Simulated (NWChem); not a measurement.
```
           SMILES  formula       geometry optimised at
-  --------------  -------  --------------------------
A        C=CC1CC1     C5H8               PBE0/def2-SVP
B  [CH3][Mg][CH3]   C2H6Mg  B3LYP/6-31G* (spherical d)
C     C=C1C=CC=C1     C6H6               PBE0/def2-SVP
D      FC(F)(F)Br    CBrF3               PBE0/def2-SVP
```

Rank by dipole moment, lowest first, as NWChem gives it at B3LYP/STO-3G. Flexible species stand in one conformer each, which need not be the lowest.

B (0.00 D), A (0.38 D), C (0.70 D), D (1.01 D)
